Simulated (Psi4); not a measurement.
# C2H4Br2 (1,2-dibromoethane): B3LYP/6-31G(d) (spherical functions), part 2 of 2

Psi4 1.11.

### 3 The distorted shape, same level

c2h4br2.inp

```
memory 2200 MB

molecule geom {
  0 1
  Br     2.140598     0.461827    -0.714364
  C      0.692538    -0.772773    -0.299174
  C     -0.615142    -0.046153    -0.411584
  Br    -2.063202    -1.280743     0.003586
  H      0.874918    -1.136823     0.708726
  H      0.769928    -1.591643    -1.009904
  H     -0.731230     1.182180     0.654520
  H     -0.797512     0.317907    -1.419494
  units angstrom
  symmetry c1
  no_reorient
  no_com
}

set globals {
  reference            rks
  puream               true
  e_convergence        1e-09
  d_convergence        1e-08
  scf_type             pk
  dft_radial_points    99
  dft_spherical_points 590
}

e_tot, wfn = energy("b3lyp/6-31G*", return_wfn=True)
oeprop(wfn, "DIPOLE", "QUADRUPOLE", "MAYER_INDICES", title="B3LYP")
print_variables()
```

The run is started by

```bash
psi4 c2h4br2.inp c2h4br2.out -n 1
```

c2h4br2.out:

```text
Psi4 1.11 release

   => Loading Basis Set <=

    Name: 6-31G*
    Role: ORBITAL
    Keyword: BASIS

         ---------------------------------------------------------
                                   SCF
                              RKS Reference
                        1 Threads,   2098 MiB Core
         ---------------------------------------------------------

  ==> Geometry <==

    Molecular point group: c1
    Full point group: C1

    Geometry (in Angstrom), charge = 0, multiplicity = 1:

       Center              X                  Y                   Z               Mass
    ------------   -----------------  -----------------  -----------------  -----------------
         BR           2.140598000000     0.461827000000    -0.714364000000    78.918337600000
         C            0.692538000000    -0.772773000000    -0.299174000000    12.000000000000
         C           -0.615142000000    -0.046153000000    -0.411584000000    12.000000000000
         BR          -2.063202000000    -1.280743000000     0.003586000000    78.918337600000
         H            0.874918000000    -1.136823000000     0.708726000000     1.007825032230
         H            0.769928000000    -1.591643000000    -1.009904000000     1.007825032230
         H           -0.731230000000     1.182180000000     0.654520000000     1.007825032230
         H           -0.797512000000     0.317907000000    -1.419494000000     1.007825032230

  Running in c1 symmetry.

  Rotational constants: A =      0.23069  B =      0.01974  C =      0.01860 [cm^-1]
  Rotational constants: A =   6915.82913  B =    591.91320  C =    557.59475 [MHz]
  Nuclear repulsion =  416.804651501019180

  Charge       = 0
  Multiplicity = 1
  Electrons    = 86
  Nalpha       = 43
  Nbeta        = 43

  ==> Algorithm <==

  SCF Algorithm Type is PK.
  DIIS enabled.
  MOM disabled.
  Fractional occupation disabled.
  Guess Type is SAD.
  Energy threshold   = 1.00e-09
  Density threshold  = 1.00e-08
  Integral threshold = 1.00e-12

  ==> Primary Basis <==

  Basis Set: 6-31G*
    Blend: 6-31G*
    Number of shells: 44
    Number of basis functions: 100
    Number of Cartesian functions: 108
    Spherical Harmonics?: true
    Max angular momentum: 2

  ==> DFT Potential <==

   => LibXC <=

    Version 7.1.2

   => Composite Functional: B3LYP <=

    B3LYP Hyb-GGA Exchange-Correlation Functional

    Deriv               =              1
    GGA                 =           TRUE
    Meta                =          FALSE

    Exchange Hybrid     =           TRUE
    MP2 Hybrid          =          FALSE

   => Exchange Functionals <=

    0.0800   Slater exchange
    0.7200         Becke 88

   => Exact (HF) Exchange <=

    0.2000               HF

   => Correlation Functionals <=

    0.1900   Vosko, Wilk & Nusair (VWN5_RPA)
    0.8100   Lee, Yang & Parr

   => LibXC Density Thresholds  <==

    XC_HYB_GGA_XC_B3LYP:  1.00E-15

   => Molecular Quadrature <=

    Radial Scheme          =       TREUTLER
    Pruning Scheme         =           NONE
    Nuclear Scheme         =       TREUTLER

    Blocking Scheme        =         OCTREE
    BS radius alpha        =              1
    Pruning alpha          =              1
    Radial Points          =             99
    Spherical Points       =            590
    Total Points           =         435422
    Total Blocks           =           3075
    Max Points             =            256
    Max Functions          =             80
    Weights Tolerance      =       1.00E-15

  ==> Integral Setup <==

  Using in-core PK algorithm.
   Calculation information:
      Number of atoms:                   8
      Number of AO shells:              44
      Number of primitives:            132
      Number of atomic orbitals:       108
      Number of basis functions:       100

      Integral cutoff                 1.00e-12
      Number of threads:                 1

  Performing in-core PK
  Using 25507550 doubles for integral storage.
  We computed 392060 shell quartets total.
  Whereas there are 490545 unique shell quartets.

  ==> DiskJK: Disk-Based J/K Matrices <==

    J tasked:                  Yes
    K tasked:                  Yes
    wK tasked:                  No
    Memory [MiB]:              762
    Schwarz Cutoff:          1E-12

  Cached 50.0% of DFT collocation blocks in 0.403 [GiB].

  Minimum eigenvalue in the overlap matrix is 8.7675936042E-03.
  Reciprocal condition number of the overlap matrix is 1.7832673155E-03.
    Using symmetric orthogonalization.

  ==> Pre-Iterations <==

  SCF Guess: Superposition of Atomic Densities via on-the-fly atomic UHF (no occupation information).

   -------------------------
    Irrep   Nso     Nmo
   -------------------------
     A        100     100
   -------------------------
    Total     100     100
   -------------------------

  ==> Iterations <==

                        Total Energy        Delta E     RMS |[F,P]|

   @RKS iter SAD: -5222.96997027296675   -5.22297e+03   0.00000e+00
   @RKS iter   1: -5225.66008482288362   -2.69011e+00   2.05824e-02 ADIIS/DIIS
   @RKS iter   2: -5225.67109002676534   -1.10052e-02   1.84635e-02 ADIIS/DIIS
   @RKS iter   3: -5226.26511312225557   -5.94023e-01   2.37116e-03 ADIIS/DIIS
   @RKS iter   4: -5226.29530987519593   -3.01968e-02   7.60383e-04 ADIIS/DIIS
   @RKS iter   5: -5226.29838877256952   -3.07890e-03   1.61794e-04 ADIIS/DIIS
   @RKS iter   6: -5226.29853558721243   -1.46815e-04   3.43834e-05 DIIS
   @RKS iter   7: -5226.29854089707260   -5.30986e-06   6.70909e-06 DIIS
   @RKS iter   8: -5226.29854106831408   -1.71241e-07   2.77061e-06 DIIS
   @RKS iter   9: -5226.29854110891938   -4.06053e-08   4.74788e-07 DIIS
   @RKS iter  10: -5226.29854111000532   -1.08594e-09   8.70795e-08 DIIS
   @RKS iter  11: -5226.29854111004261   -3.72893e-11   1.36610e-08 DIIS
   @RKS iter  12: -5226.29854111004443   -1.81899e-12   3.76377e-09 DIIS
  Energy and wave function converged.

  ==> Post-Iterations <==

   Electrons on quadrature grid:
      Ntotal   =   85.9999986005 ; deviation = -1.400e-06

    Orbital Energies [Eh]
    ---------------------

    Doubly Occupied:

       1A   -482.824513     2A   -482.820210     3A    -62.520065
       4A    -62.515800     5A    -56.339445     6A    -56.335752
       7A    -56.335676     8A    -56.335194     9A    -56.331474
      10A    -56.331400    11A    -10.291506    12A    -10.259351
      13A     -8.716895    14A     -8.712631    15A     -6.546923
      16A     -6.542732    17A     -6.534038    18A     -6.533755
      19A     -6.529746    20A     -6.529450    21A     -2.640858
      22A     -2.637245    23A     -2.637020    24A     -2.636655
      25A     -2.633023    26A     -2.632785    27A     -2.626834
      28A     -2.626833    29A     -2.622517    30A     -2.622517
      31A     -0.858444    32A     -0.802943    33A     -0.714882
      34A     -0.618853    35A     -0.495795    36A     -0.446668
      37A     -0.441654    38A     -0.384470    39A     -0.356173
      40A     -0.297822    41A     -0.291247    42A     -0.290759
      43A     -0.283373

    Virtual:

      44A     -0.040180    45A     -0.030989    46A      0.015712
      47A      0.105332    48A      0.114780    49A      0.146794
      50A      0.172728    51A      0.259320    52A      0.264872
      53A      0.304841    54A      0.317615    55A      0.322767
      56A      0.345094    57A      0.356404    58A      0.380910
      59A      0.431188    60A      0.469001    61A      0.498251
      62A      0.507611    63A      0.539515    64A      0.575527
      65A      0.593636    66A      0.601041    67A      0.642975
      68A      0.706348    69A      0.710050    70A      0.757697
      71A      0.763031    72A      0.809300    73A      0.833854
      74A      0.844100    75A      0.867617    76A      0.909078
      77A      0.946863    78A      1.091646    79A      1.127050
      80A      1.382381    81A      1.493380    82A      1.564828
      83A      1.808756    84A      1.864962    85A      1.931146
      86A      2.068908    87A      2.171445    88A      2.212965
      89A      2.285848    90A      2.557077    91A      4.705279
      92A      4.711718    93A      4.713190    94A      4.722678
      95A      4.760542    96A      4.766429    97A      4.783014
      98A      4.800617    99A      4.931791   100A      4.977521

    Final Occupation by Irrep:
              A
    DOCC [    43 ]
    NA   [    43 ]
    NB   [    43 ]

  @RKS Final Energy: -5226.29854111004443

   => Energetics <=

    Nuclear Repulsion Energy =            416.8046515010191797
    One-Electron Energy =               -8099.1207656159267572
    Two-Electron Energy =                2612.7669577898868738
    DFT Exchange-Correlation Energy =    -156.7493847850233806
    Empirical Dispersion Energy =           0.0000000000000000
    VV10 Nonlocal Energy =                  0.0000000000000000
    Total Energy =                      -5226.2985411100444253

Computation Completed

Properties will be evaluated at   0.000000,   0.000000,   0.000000 [a0]

Properties computed using the SCF density matrix

 Multipole Moments:

 ------------------------------------------------------------------------------------
     Multipole            Electronic (a.u.)      Nuclear  (a.u.)        Total (a.u.)
 ------------------------------------------------------------------------------------

 L = 1.  Multiply by 2.5417464519 to convert [e a0] to [Debye]
 Dipole X            :         -6.2282690            6.2159517           -0.0123173
 Dipole Y            :         65.6151234          -65.7700186           -0.1548953
 Dipole Z            :         57.0217392          -57.0847145           -0.0629754
 Magnitude           :                                                    0.1676608

 ------------------------------------------------------------------------------------

	total time  =         24 seconds =       0.40 minutes

Properties will be evaluated at   0.000000,   0.000000,   0.000000 [a0]

Properties computed using the B3LYP density matrix

 Multipole Moments:

 ------------------------------------------------------------------------------------
     Multipole            Electronic (a.u.)      Nuclear  (a.u.)        Total (a.u.)
 ------------------------------------------------------------------------------------

 L = 1.  Multiply by 2.5417464519 to convert [e a0] to [Debye]
 Dipole X            :         -6.2282690            6.2159517           -0.0123173
 Dipole Y            :         65.6151234          -65.7700186           -0.1548953
 Dipole Z            :         57.0217392          -57.0847145           -0.0629754
 Magnitude           :                                                    0.1676608

 L = 2.  Multiply by 1.3450342976 to convert [e a0^2] to [Debye ang]
 Quadrupole XX       :      -1172.9537636         1132.1729820          -40.7807816
 Quadrupole XY       :       -432.6404948          431.0519861           -1.5885086
 Quadrupole XZ       :        190.0797620         -189.2943819            0.7853801
 Quadrupole YY       :       -300.2510437          263.5292145          -36.7218292
 Quadrupole YZ       :         32.6852509          -32.4336461            0.2516049
 Quadrupole ZZ       :       -120.2043120           83.4932975          -36.7110145
 Traceless XX        :       -641.8173905          639.1078174           -2.7095732
 Traceless YY        :        230.8853294         -229.5359502            1.3493792
 Traceless ZZ        :        410.9320611         -409.5718672            1.3601939

 ------------------------------------------------------------------------------------

  Mayer Bond Indices:

  Irrep: 1 Size: 8 x 8

                 1                   2                   3                   4                   5

    1     0.00000000000000     0.97366180072911     0.01338121388114     0.05341402480894    -0.00785169922676
    2     0.97366180072911     0.00000000000000     0.98971036021228     0.01592891246229     0.91909826699447
    3     0.01338121388114     0.98971036021228     0.00000000000000     0.96054197604999    -0.00925010842084
    4     0.05341402480894     0.01592891246229     0.96054197604999     0.00000000000000     0.00245840525418
    5    -0.00785169922676     0.91909826699447    -0.00925010842084     0.00245840525418     0.00000000000000
    6    -0.00847452101885     0.90910064070669    -0.01006578994417     0.00176020464337    -0.01095460611563
    7     0.00541009434646     0.00456261200669     0.91138177709690     0.03295949107544     0.00196551923276
    8     0.00304667869070    -0.00925355512019     0.90963841524742    -0.00754082183857     0.00836785881929

                 6                   7                   8

    1    -0.00847452101885     0.00541009434646     0.00304667869070
    2     0.90910064070669     0.00456261200669    -0.00925355512019
    3    -0.01006578994417     0.91138177709690     0.90963841524742
    4     0.00176020464337     0.03295949107544    -0.00754082183857
    5    -0.01095460611563     0.00196551923276     0.00836785881929
    6     0.00000000000000     0.02104248684494    -0.00021583574151
    7     0.02104248684494     0.00000000000000     0.00082506230546
    8    -0.00021583574151     0.00082506230546     0.00000000000000

  Atomic Valences:

 #  #
 Irrep: 1
      1:    1.032587592210738
      2:    3.802809037991342
      3:    3.765337844122725
      4:    1.059522192455640
      5:    0.903833636537472
      6:    0.902192579374838
      7:    0.978147042908655
      8:    0.904867802362604

  Variable Map:
  ----------------------------------------------------------------------------
  "CURRENT ENERGY"              =>   -5226.298541110044
  "CURRENT REFERENCE ENERGY"    =>   -5226.298541110044
  "DD SOLVATION ENERGY"         =>       0.000000000000
  "DFT FUNCTIONAL TOTAL ENERGY" =>   -5226.298541110044
  "DFT TOTAL ENERGY"            =>   -5226.298541110044
  "DFT VV10 ENERGY"             =>       0.000000000000
  "DFT XC ENERGY"               =>    -156.749384785023
  "GRID ELECTRONS ALPHA"        =>      42.999999300245
  "GRID ELECTRONS BETA"         =>      42.999999300245
  "GRID ELECTRONS TOTAL"        =>      85.999998600491
  "NUCLEAR REPULSION ENERGY"    =>     416.804651501019
  "ONE-ELECTRON ENERGY"         =>   -8099.120765615927
  "PCM POLARIZATION ENERGY"     =>       0.000000000000
  "PE ENERGY"                   =>       0.000000000000
  "SCF ITERATION ENERGY"        =>   -5226.298541110044
  "SCF ITERATIONS"              =>      12.000000000000
  "SCF TOTAL ENERGY"            =>   -5226.298541110044
  "TWO-ELECTRON ENERGY"         =>    2612.766957789887
  "XC GRID RADIAL POINTS"       =>      99.000000000000
  "XC GRID SPHERICAL POINTS"    =>     590.000000000000
  "XC GRID TOTAL POINTS"        =>  435422.000000000000

  Array Variable Map:
  ----------------------------------------------------------------------------
  "B3LYP DIPOLE"                =>      -0.012317256638 ... -0.062975351407 1 by 3
  "B3LYP QUADRUPOLE"            =>     -40.780781586970 ... -36.711014516336 1 by 6
  "CURRENT DIPOLE"              =>      -0.012317256638 ... -0.062975351407 1 by 3
  "SCF DIPOLE"                  =>      -0.012317256638 ... -0.062975351407 1 by 3
  "SCF TOTAL ENERGIES"          =>   -5222.969970272967 ... -5226.298541110044 1 by 13

    Psi4 run time: 0:00:24.35
```

Wall time 26 s (1 thread of Intel Xeon Platinum 8175M at 2.50GHz (Skylake/Cascade Lake), shared host); peak memory 0.86 GiB.

### 4 Results

The summary covers parts 1 to 2.

At B3LYP/6-31G* (spherical functions):

```
                                                         quantity           value
                                        first shape: total energy  -5226.37349 Eh
                                       first shape: dipole moment          0.00 D
                                         first shape: HOMO energy        -7.83 eV
                                         first shape: LUMO energy        -0.79 eV
                                       first shape: HOMO–LUMO gap         7.04 eV
                                    distorted shape: total energy  -5226.29854 Eh
                                   distorted shape: dipole moment          0.43 D
                                     distorted shape: HOMO energy        -7.71 eV
                                     distorted shape: LUMO energy        -1.09 eV
                                   distorted shape: HOMO–LUMO gap         6.62 eV
energy change with the C3–H7 bond stretched from 1.087 to 1.631 Å        2.039 eV
```

With the C3–H7 bond stretched from 1.087 to 1.631 Å the energy rises by 2.04 eV (197 kJ/mol). The first shape isn't relaxed at this level, so the change isn't measured from a minimum.
